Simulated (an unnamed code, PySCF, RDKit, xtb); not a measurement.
# C8H6: ranking a sample of isomers, part 2 of 2

Which of a sample of isomers of C8H6 is the most stable in the gas at 298.15 K, and what are its properties? The sample is small against all isomers, and the most stable one of this formula need not be in it.

xtb, the unnamed code and PySCF; isolated molecules.

**11. c813a at CCSD(T)/def2-SVP**

The input, input.yaml:

```yaml
crystal:
  periodic: [false, false, false]
  atoms:
    - symbol: C
      position_ang: [-2.614930, 3.388228, -1.992048]
    - symbol: C
      position_ang: [-1.981727, 2.517887, -1.389817]
    - symbol: C
      position_ang: [-1.283241, 1.556644, -0.724468]
    - symbol: C
      position_ang: [-0.639308, 0.686064, -0.118730]
    - symbol: C
      position_ang: [0.057549, -0.324193, 0.566514]
    - symbol: C
      position_ang: [1.357890, -0.228868, 0.994204]
    - symbol: C
      position_ang: [2.046534, -1.286690, 1.697126]
    - symbol: C
      position_ang: [3.330924, -1.206780, 2.125430]
    - symbol: H
      position_ang: [-3.169212, 4.150830, -2.520381]
    - symbol: H
      position_ang: [-0.497074, -1.260459, 0.768675]
    - symbol: H
      position_ang: [1.915725, 0.702323, 0.795047]
    - symbol: H
      position_ang: [1.470114, -2.210184, 1.886638]
    - symbol: H
      position_ang: [3.934122, -0.300423, 1.952971]
    - symbol: H
      position_ang: [3.813550, -2.039855, 2.657521]
basis:
  gaussian:
    orbitals: def2-SVP
correlation:
  method: ccsd_t
  frozen_orbitals: {C: 1, H: 0}
```

On the command line:

```sh
$ dft run input.yaml --threads 4 --pin off --max-ram 7830MiB --events-out events.jsonl --progress --plain --runs-dir runs
```

What it wrote, shortened:

```text
Warning: RAYON_NUM_THREADS=4 ignored (pool sized by the plan → 4); use --threads N
Functional definition: HF
  name "HF"
[...]
1480 factors; integrals over basis functions are off by at most 1.2e-3 eV
[...]
mean field -8327.78249480 eV, -306.0403619101 hartree, gradient 1.9e-6 eV, S^2 0.000000; 0 other end points of the search recorded, 0 dependent functions left out; unrestricted orbitals would lower it
8 core orbitals not correlated: weight in the atoms' cores, before any rotation towards them, 1.000 or more for the frozen orbitals, at most 0.000 for the correlated occupied ones
reference -8327.78249480 eV, -306.0403619101 hartree; 19, 19 occupied and 115, 115 virtual orbitals, 1480 factors
second order -28.04611131 eV of doubles, -0.00000000 eV of singles
cycle   1  -28.04901400 eV  change   -2.9e-3 eV  update   1.5e-1
[...]
cycle  12  -29.28853846 eV  change   -1.8e-5 eV  update   1.0e-5
perturbative correction -1.41437235 eV, -0.0519772250 hartree
Total energy: -8358.48540561 eV, -307.1686730712 hartree
```

Wall time 31 s (4 threads of Arm Neoverse V1, shared host); peak memory 1.2 GiB.

The reference is strongly spin-contaminated for c760at (⟨S²⟩ 2.64), c760at (⟨S²⟩ 2.63), so the correlated energies there are unreliable.

For c760a, c813a the log finds that unrestricted Hartree-Fock orbitals lie lower, a sign to watch the closed-shell reference there.

**12. The ranking**

Energies in kcal/mol from c760a; G adds the thermal terms to the CCSD(T)/def2-SVP + MP2/def2-TZVPP - MP2/def2-SVP energy. The columns left of the relaxed level are at the tight-binding geometries.

| label | SMILES | spin | r2SCAN-D4/def2-SVP | PBE-D3(BJ)/def2-SVP | HF/def2-SVP | MP2/def2-SVP | CCSD(T)/def2-SVP + MP2/def2-TZVPP - MP2/def2-SVP | G | share at equilibrium | T1 |
| --- | --- | --- | --- | --- | --- | --- | --- | --- | --- | --- |
| c760a | C#CC1=CC(=C)C=C1 | singlet | 0.0 | 0.0 | 0.0 | 0.0 | 0.0 | 0.0 | 100.0 % | 0.013 |
| c813a | C#CC#C/C=C/C=C | singlet | 30.2 | 29.2 | 31.0 | 30.3 | 31.2 | 28.0 | < 0.1 % | 0.014 |
| c760at | [CH][C][C]1[CH][CH][C]([CH2])[CH]1 ‡ | triplet | 42.4 | 33.4 | 4.3 | 66.2 | 43.8 | 41.7 | < 0.1 % | 0.041 |

‡ marks the bonded skeleton alone, with all bonds drawn single: no Lewis structure was assigned that passes a check against the bond lengths.

Lowest found: c760a, `C#CC1=CC(=C)C=C1`, a singlet. Bond lengths: C1–C2 1.228 Å, C2–C3 1.417 Å, C3–C4 1.381 Å, C4–C5 1.467 Å, C5–C6 1.359 Å, C5–C7 1.477 Å, C3–C8 1.489 Å, C7–C8 1.363 Å, C1–H9 1.081 Å, C4–H10 1.096 Å, C6–H11 1.101 Å, C6–H12 1.101 Å, C7–H13 1.097 Å, C8–H14 1.098 Å. Some angles: C1–C2–C3 178.5°, C2–C3–C4 127.6°, C2–C3–C8 124.2°, C4–C3–C8 108.3°, C3–C4–C5 107.9°, C4–C5–C6 126.6°, C4–C5–C7 106.9°, C6–C5–C7 126.5°, C5–C7–C8 108.1°, C3–C8–C7 108.9°.

```xyz
14

C    -0.7649    3.5534   -0.2800
C    -0.3130    2.4513    0.0178
C     0.2093    1.1900    0.3982
C     0.5012    0.1177   -0.4212
C     1.0183   -0.9660    0.4211
C     1.4222   -2.1950    0.0045
C     1.0162   -0.4665    1.8106
C     0.5378    0.8095    1.8000
H    -1.1629    4.5205   -0.5526
H     0.3738    0.0721   -1.5091
H     1.3868   -2.4784   -1.0590
H     1.7972   -2.9444    0.7189
H     1.3489   -1.0467    2.6805
H     0.4013    1.4799    2.6582
```

**13. Density, orbitals and dipole (PBE0/def2-SVPD)**

The input, input.yaml:

```yaml
crystal:
  periodic: [false, false, false]
  atoms:
    - {symbol: C, position_ang: [-0.764907, 3.553431, -0.279974]}
    - {symbol: C, position_ang: [-0.312998, 2.451332, 0.017812]}
    - {symbol: C, position_ang: [0.209265, 1.190024, 0.398210]}
    - {symbol: C, position_ang: [0.501244, 0.117732, -0.421160]}
    - {symbol: C, position_ang: [1.018274, -0.966030, 0.421096]}
    - {symbol: C, position_ang: [1.422213, -2.195009, 0.004459]}
    - {symbol: C, position_ang: [1.016220, -0.466512, 1.810603]}
    - {symbol: C, position_ang: [0.537846, 0.809457, 1.799965]}
    - {symbol: H, position_ang: [-1.162947, 4.520529, -0.552573]}
    - {symbol: H, position_ang: [0.373815, 0.072127, -1.509138]}
    - {symbol: H, position_ang: [1.386844, -2.478446, -1.059038]}
    - {symbol: H, position_ang: [1.797171, -2.944372, 0.718923]}
    - {symbol: H, position_ang: [1.348866, -1.046737, 2.680469]}
    - {symbol: H, position_ang: [0.401329, 1.479919, 2.658221]}
basis:
  gaussian: {orbitals: def2-SVPD}
magnetization: {spin_polarized: false, initial_magnetization: 0}
hamiltonian: {xc: {name: PBE0}}
output: {forces: true, orbitals: {seedname: orbitals}}
```

On the command line:

```sh
$ dft run input.yaml --threads 4 --pin off --max-ram 7830MiB --events-out events.jsonl --progress --plain --runs-dir runs
```

What it wrote, shortened:

```text
Warning: RAYON_NUM_THREADS=4 ignored (pool sized by the plan → 4); use --threads N
Functional definition: PBE0
  name "PBE0"
[...]
1736 factors; their error is unknown
[...]
mean field -8374.40511045 eV, -307.7537114332 hartree, gradient 4.8e-5 eV, S^2 0.000000; 0 other end points of the search recorded, 0 dependent functions left out
[...]
reference -8374.40514812 eV, -307.7537128178 hartree; 27, 27 occupied and 181, 181 virtual orbitals, 1736 factors
Total energy: -8374.40514812 eV, -307.7537128178 hartree
Atom 0 at    -0.764907     3.553431    -0.279974 Å, force     0.392396    -0.958792     0.251996 eV/Å
Atom 1 at    -0.312998     2.451332     0.017812 Å, force    -0.473867     1.150981    -0.324406 eV/Å
Atom 2 at     0.209265     1.190024     0.398210 Å, force     0.233613    -0.673531    -0.135017 eV/Å
Atom 3 at     0.501244     0.117732    -0.421160 Å, force    -0.127154     0.433526     0.260016 eV/Å
Atom 4 at     1.018274    -0.966030     0.421096 Å, force     0.122201    -0.357474    -0.085879 eV/Å
Atom 5 at     1.422213    -2.195009     0.004459 Å, force    -0.103508     0.313094     0.101209 eV/Å
Atom 6 at     1.016220    -0.466512     1.810603 Å, force    -0.138097     0.369011    -0.004342 eV/Å
Atom 7 at     0.537846     0.809457     1.799965 Å, force     0.116269    -0.342936    -0.089286 eV/Å
Atom 8 at    -1.162947     4.520529    -0.552573 Å, force     0.108742    -0.263674     0.075686 eV/Å
Atom 9 at     0.373815     0.072127    -1.509138 Å, force     0.034150     0.018885     0.312760 eV/Å
Atom 10 at     1.386844    -2.478446    -1.059038 Å, force     0.007757     0.096053     0.328953 eV/Å
Atom 11 at     1.797171    -2.944372     0.718923 Å, force    -0.118080     0.238544    -0.218410 eV/Å
Atom 12 at     1.348866    -1.046737     2.680469 Å, force    -0.099133     0.177791    -0.243420 eV/Å
Atom 13 at     0.401329     1.479919     2.658221 Å, force     0.044710    -0.201479    -0.229861 eV/Å
Dipole moment:     0.087307    -0.240594    -0.019695 e Å
```

Run time: 5.4 s. Hardware: 4 threads of Arm Neoverse V1, shared host; peak memory 0.63 GiB.

**14. Electronic excitations (TD-PBE0/def2-SVPD)**

An in-house driver calls PySCF's response routines at TD-PBE0/def2-SVPD; it has no typed input.

What it wrote:

```text
coarse grid: 12408 points
cycle   1  E = -307.6694463261  dE =  1.100e+00  |g| = 3.425e-01  |ddm| = 1.267e+01
cycle   2  E = -307.6711828554  dE = -1.737e-03  |g| = 3.376e-01  |ddm| = 3.074e+00
cycle   3  E = -307.7005841434  dE = -2.940e-02  |g| = 1.252e-01  |ddm| = 1.152e+00
cycle   4  E = -307.7044899015  dE = -3.906e-03  |g| = 4.100e-02  |ddm| = 2.876e-01
cycle   5  E = -307.7047908553  dE = -3.010e-04  |g| = 2.454e-02  |ddm| = 1.240e-01
cycle   6  E = -307.7049459114  dE = -1.551e-04  |g| = 2.778e-03  |ddm| = 4.887e-02
cycle   7  E = -307.7049473294  dE = -1.418e-06  |g| = 1.381e-03  |ddm| = 8.330e-03
final grid: 121896 points
cycle   8  E = -307.7537395089  dE = -2.386e-05  |g| = 6.178e-03  |ddm| = 1.381e-01
cycle   9  E = -307.7537287756  dE =  1.073e-05  |g| = 8.704e-03  |ddm| = 4.578e-02
cycle  10  E = -307.7537491859  dE = -2.041e-05  |g| = 2.614e-03  |ddm| = 2.333e-02
cycle  11  E = -307.7537509876  dE = -1.802e-06  |g| = 3.710e-04  |ddm| = 4.891e-03
cycle  12  E = -307.7537510178  dE = -3.029e-08  |g| = 1.768e-04  |ddm| = 1.238e-03
cycle  13  E = -307.7537510258  dE = -7.906e-09  |g| = 5.840e-05  |ddm| = 5.135e-04
cycle  14  E = -307.7537510266  dE = -8.513e-10  |g| = 1.607e-05  |ddm| = 1.627e-04
converged SCF energy = -307.7537510266

Static polarisability (au): isotropic 104.636, principal 54.154 84.210 175.544

Singlet excitations
state   eV       nm        f      main configurations
  1   3.0491    406.6   0.02080   H->L 0.94
  2   4.3134    287.4   0.00003   H-2->L 0.97
  3   4.5209    274.2   0.36326   H-1->L 0.85
  4   5.7087    217.2   0.00006   H->L+2 0.62, H->L+3 0.28
  5   5.7378    216.1   0.07947   H->L+1 0.53, H-3->L 0.32
  6   5.8429    212.2   0.34054   H-3->L 0.58, H->L+1 0.28
  7   6.1527    201.5   0.00010   H-4->L 0.98
  8   6.2704    197.7   0.00472   H->L+3 0.62, H->L+2 0.29

Triplet excitations (Tamm-Dancoff, eV): 1.9129 2.6002 4.1310
```

The roots found:

| excited state | energy (eV) | strength |
| --- | --- | --- |
| 1 | 3.049 | 0.0208 |
| 2 | 4.313 | 0.0000 |
| 3 | 4.521 | 0.3633 |
| 4 | 5.709 | 0.0001 |
| 5 | 5.738 | 0.0795 |
| 6 | 5.843 | 0.3405 |
| 7 | 6.153 | 0.0001 |
| 8 | 6.270 | 0.0047 |

**15. NMR shieldings (GIAO PBE0/pcSseg-1)**

An in-house driver calls PySCF's response routines at GIAO PBE0/pcSseg-1; it has no typed input.

What it wrote:

```text
coarse grid: 12408 points
cycle   1  E = -307.8364461656  dE =  1.177e+00  |g| = 3.574e-01  |ddm| = 3.833e+00
cycle   2  E = -307.8406239976  dE = -4.178e-03  |g| = 3.425e-01  |ddm| = 9.668e-01
cycle   3  E = -307.8697670613  dE = -2.914e-02  |g| = 1.225e-01  |ddm| = 4.524e-01
cycle   4  E = -307.8734245712  dE = -3.658e-03  |g| = 4.005e-02  |ddm| = 1.285e-01
cycle   5  E = -307.8737100774  dE = -2.855e-04  |g| = 2.392e-02  |ddm| = 4.847e-02
cycle   6  E = -307.8738546477  dE = -1.446e-04  |g| = 3.021e-03  |ddm| = 2.097e-02
cycle   7  E = -307.8738562861  dE = -1.638e-06  |g| = 1.475e-03  |ddm| = 3.353e-03
final grid: 121896 points
cycle   8  E = -307.9234412103  dE = -2.432e-05  |g| = 6.482e-03  |ddm| = 6.989e-02
cycle   9  E = -307.9234297868  dE =  1.142e-05  |g| = 9.108e-03  |ddm| = 1.528e-02
cycle  10  E = -307.9234513523  dE = -2.157e-05  |g| = 2.799e-03  |ddm| = 9.551e-03
cycle  11  E = -307.9234533556  dE = -2.003e-06  |g| = 3.923e-04  |ddm| = 2.227e-03
cycle  12  E = -307.9234533875  dE = -3.193e-08  |g| = 1.960e-04  |ddm| = 5.687e-04
cycle  13  E = -307.9234533973  dE = -9.769e-09  |g| = 5.985e-05  |ddm| = 2.185e-04
cycle  14  E = -307.9234533982  dE = -8.747e-10  |g| = 1.526e-05  |ddm| = 6.926e-05
converged SCF energy = -307.9234533982

GIAO shielding tensors (ppm)
atom      isotropic    diamagn.    paramagn.     s11        s22        s33       span
  0 C       87.547     260.576    -173.029     32.791     44.589    185.261    152.470
  1 C      100.387     243.658    -143.272     -1.485      3.125    299.520    301.005
  2 C       47.129     256.974    -209.845    -49.367     55.819    134.935    184.302
  3 C       44.047     249.134    -205.087    -66.343     61.126    137.358    203.700
  4 C       23.428     259.625    -236.198    -82.358     16.309    136.332    218.690
  5 C       46.436     250.997    -204.560    -48.308     31.273    156.343    204.651
  6 C       51.886     250.985    -199.099    -51.637     65.694    141.603    193.240
  7 C       38.310     248.343    -210.033    -65.130     49.679    130.381    195.512
  8 H       27.395      32.561      -5.166     23.798     24.300     34.086     10.289
  9 H       24.416      32.072      -7.656     22.170     23.263     27.815      5.645
 10 H       24.937      29.505      -4.568     22.533     23.606     28.671      6.138
 11 H       24.938      27.739      -2.801     22.646     23.676     28.493      5.847
 12 H       24.747      30.063      -5.316     23.581     23.951     26.709      3.128
 13 H       24.477      29.604      -5.127     23.138     23.386     26.907      3.769
```

Isotropic shieldings (absolute, not shifts):

| atoms | shielding (ppm) |
| --- | --- |
| C1 | 87.5 |
| C2 | 100.4 |
| C3 | 47.1 |
| C4 | 44.0 |
| C5 | 23.4 |
| C6 | 46.4 |
| C7 | 51.9 |
| C8 | 38.3 |
| H9 | 27.39 |
| H10 | 24.42 |
| H11 | 24.94 |
| H12 | 24.94 |
| H13 | 24.75 |
| H14 | 24.48 |

**16. The cation at the same geometry (PBE0/def2-SVPD)**

input.yaml: that of step 13 with these lines changed.

```diff
@@ -18,5 +18,9 @@
 basis:
-  gaussian: {orbitals: def2-SVPD}
-magnetization: {spin_polarized: false, initial_magnetization: 0}
-hamiltonian: {xc: {name: PBE0}}
-output: {forces: true, orbitals: {seedname: orbitals}}
+  gaussian:
+    orbitals: def2-SVPD
+total_charge: 1
+magnetization:
+  spin_polarized: true
+  initial_magnetization: 1
+hamiltonian:
+  xc: pbe0
```

On the command line:

```sh
$ dft run input.yaml --threads 4 --pin off --max-ram 7830MiB --events-out events.jsonl --progress --plain --runs-dir runs
```

What it wrote:

```text
Warning: RAYON_NUM_THREADS=4 ignored (pool sized by the plan → 4); use --threads N
[... 2 set-up lines as earlier in the session ...]
  parameter a = 0.25
  parameter kappa = 0.804
  parameter beta = 0.06672455060314922
  exchange = (1 - a)*pbe_x(kappa = kappa, mu = beta*pi^2/3) + a*exact_x
  correlation = pbe_c(beta = beta)
1736 factors; their error is unknown
mean field evaluation 1: about -8356.8053 eV, gradient 4.2e1 eV
mean field evaluation 2: about -8349.9291 eV, gradient 5.4e1 eV
mean field evaluation 4: about -8366.2949 eV, gradient 4.2e0 eV
mean field evaluation 8: about -8366.3994 eV, gradient 1.5e-1 eV
mean field evaluation 16: about -8366.3280 eV, gradient 6.1e-3 eV
mean field evaluation 32: about -8366.3280 eV, gradient 4.6e-5 eV
mean field -8366.32798322 eV, -307.4568824826 hartree, gradient 4.6e-5 eV, S^2 0.769249; 4 other end points of the search recorded, 0 dependent functions left out
reference -8366.32801958 eV, -307.4568838186 hartree; 27, 26 occupied and 181, 182 virtual orbitals, 1736 factors
Total energy: -8366.32801958 eV, -307.4568838186 hartree
```

It took 12 s on 4 threads of Arm Neoverse V1, shared host; peak memory 0.79 GiB.

Difference from the parent: 8.08 eV.

**17. The anion at the same geometry (PBE0/def2-SVPD)**

The input, input.yaml:

```yaml
crystal:
  periodic: [false, false, false]
  atoms:
    - symbol: C
      position_ang: [-0.764907, 3.553431, -0.279974]
    - symbol: C
      position_ang: [-0.312998, 2.451332, 0.017812]
    - symbol: C
      position_ang: [0.209265, 1.190024, 0.398210]
    - symbol: C
      position_ang: [0.501244, 0.117732, -0.421160]
    - symbol: C
      position_ang: [1.018274, -0.966030, 0.421096]
    - symbol: C
      position_ang: [1.422213, -2.195009, 0.004459]
    - symbol: C
      position_ang: [1.016220, -0.466512, 1.810603]
    - symbol: C
      position_ang: [0.537846, 0.809457, 1.799965]
    - symbol: H
      position_ang: [-1.162947, 4.520529, -0.552573]
    - symbol: H
      position_ang: [0.373815, 0.072127, -1.509138]
    - symbol: H
      position_ang: [1.386844, -2.478446, -1.059038]
    - symbol: H
      position_ang: [1.797171, -2.944372, 0.718923]
    - symbol: H
      position_ang: [1.348866, -1.046737, 2.680469]
    - symbol: H
      position_ang: [0.401329, 1.479919, 2.658221]
basis:
  gaussian: {orbitals: def2-SVPD}
total_charge: -1
magnetization: {spin_polarized: true, initial_magnetization: 1}
hamiltonian: {xc: {name: PBE0}}
scf: {lower_state_search: off}
```

On the command line:

```sh
$ dft run input.yaml --threads 4 --pin off --max-ram 7830MiB --events-out events.jsonl --progress --plain --runs-dir runs
```

What it wrote, shortened:

```text
Warning: RAYON_NUM_THREADS=4 ignored (pool sized by the plan → 4); use --threads N
[... 2 set-up lines as earlier in the session ...]
[...]
1736 factors; their error is unknown
[...]
mean field -8375.18575371 eV, -307.7823995439 hartree, gradient 7.3e-6 eV, S^2 0.763608; 0 other end points of the search recorded, 0 dependent functions left out
reference -8375.18579270 eV, -307.7824009769 hartree; 28, 27 occupied and 180, 181 virtual orbitals, 1736 factors
Total energy: -8375.18579270 eV, -307.7824009769 hartree
Checks for a lower state left out: stability, starts, cluster_reference, orbital_swaps, neighbouring_geometries, increment
```

Wall time 5.4 s (4 threads of Arm Neoverse V1, shared host); peak memory 0.72 GiB.

Parent less the species with the added electron: 0.78 eV.

**18. The triplet at the same geometry (PBE0/def2-SVPD)**

input.yaml: that of step 17 with these lines changed.

```diff
@@ -32,6 +32,8 @@
 basis:
-  gaussian: {orbitals: def2-SVPD}
-total_charge: -1
-magnetization: {spin_polarized: true, initial_magnetization: 1}
-hamiltonian: {xc: {name: PBE0}}
-scf: {lower_state_search: off}
+  gaussian:
+    orbitals: def2-SVPD
+magnetization:
+  spin_polarized: true
+  initial_magnetization: 2
+hamiltonian:
+  xc: {name: PBE0}
```

On the command line:

```sh
$ dft run input.yaml --threads 4 --pin off --max-ram 7830MiB --events-out events.jsonl --progress --plain --runs-dir runs
```

What it wrote, shortened:

```text
Warning: RAYON_NUM_THREADS=4 ignored (pool sized by the plan → 4); use --threads N
[... 7 set-up lines as earlier in the session ...]
1736 factors; their error is unknown
mean field evaluation 1: about -8365.3104 eV, gradient 3.6e1 eV
mean field evaluation 2: about -8365.0815 eV, gradient 3.7e1 eV
mean field evaluation 4: about -8372.5083 eV, gradient 3.4e0 eV
mean field evaluation 8: about -8372.6047 eV, gradient 2.6e-1 eV
mean field evaluation 16: about -8372.5407 eV, gradient 1.3e-2 eV
mean field evaluation 32: about -8372.3053 eV, gradient 1.4e0 eV
mean field -8372.54073074 eV, -307.6851967426 hartree, gradient 3.1e-5 eV, S^2 2.064071; 2 other end points of the search recorded, 0 dependent functions left out
reference -8372.54076843 eV, -307.6851981278 hartree; 28, 26 occupied and 180, 182 virtual orbitals, 1736 factors
Total energy: -8372.54076843 eV, -307.6851981278 hartree
```

Wall time 9.9 s (4 threads of Arm Neoverse V1, shared host); peak memory 0.79 GiB.

It lies 1.86 eV above the singlet.

**19. What came out**

The summary covers parts 1 to 2.

| quantity | value |
| --- | --- |
| lowest structure found | C#CC1=CC(=C)C=C1, singlet |
| next finalist | C#CC#C/C=C/C=C, singlet, 28.0 kcal/mol higher in G |
| share at equilibrium, among the finalists | 100.0 % |
| funnel | 14 starts, 14 minima at GFN2-xTB, 7 screening runs, 3 relaxed, 3 ranked |
| dipole moment (PBE0/def2-SVPD) | 1.23 D |
| HOMO energy (PBE0/def2-SVPD) | -6.38 eV |
| LUMO energy (PBE0/def2-SVPD) | -2.42 eV |
| HOMO–LUMO gap (PBE0/def2-SVPD) | 3.96 eV |
| lowest excitation (TD-PBE0/def2-SVPD) | 3.05 eV (f = 0.021) |
| strongest of the states computed, same level | 4.52 eV (f = 0.363) |
| lowest triplet excitation, same level, Tamm-Dancoff | 1.91 eV |
| vertical ionisation energy | 8.08 eV |
| vertical electron affinity | 0.78 eV |
| vertical triplet less singlet | +1.86 eV |

**Reading.** `C#CC1=CC(=C)C=C1` comes out lowest. Among the finalists first place is clear (28.0 kcal/mol); structures outside the list aren't covered. r2SCAN-D4/def2-SVP, PBE-D3(BJ)/def2-SVP, HF/def2-SVP and MP2/def2-SVP already put its bonding pattern lowest among the structures in one piece. The search is not exhaustive (a finite list of starts, one conformer a finalist), so a lower isomer can't be ruled out. Only 12 drawn patterns were tried, so whole families of isomers are missing, and the result ranks this sample alone.
